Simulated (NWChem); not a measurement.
|  | SMILES | formula | geometry optimised at |
|---|---|---|---|
| A | C=C=CBr | C3H3Br | PBE-D3(BJ)/def2-SVP |
| B | C(C)C#C | C4H6 | PBE0/def2-SVP |
| C | O=C(O)[SiH2]F | CH3FO2Si | PBE0/def2-SVP |
| D | N[SiH](N)[SiH3] | Si2N2H8 | PBE-D3(BJ)/def2-SVP |

**Question.** Rank by lowest singlet excitation energy, lowest first, as NWChem gives it at B3LYP/6-31G*, TDA. Flexible species stand in one conformer each, which need not be the lowest.

**Answer.** A (4.48 eV), C (5.26 eV), D (6.03 eV), B (6.72 eV)
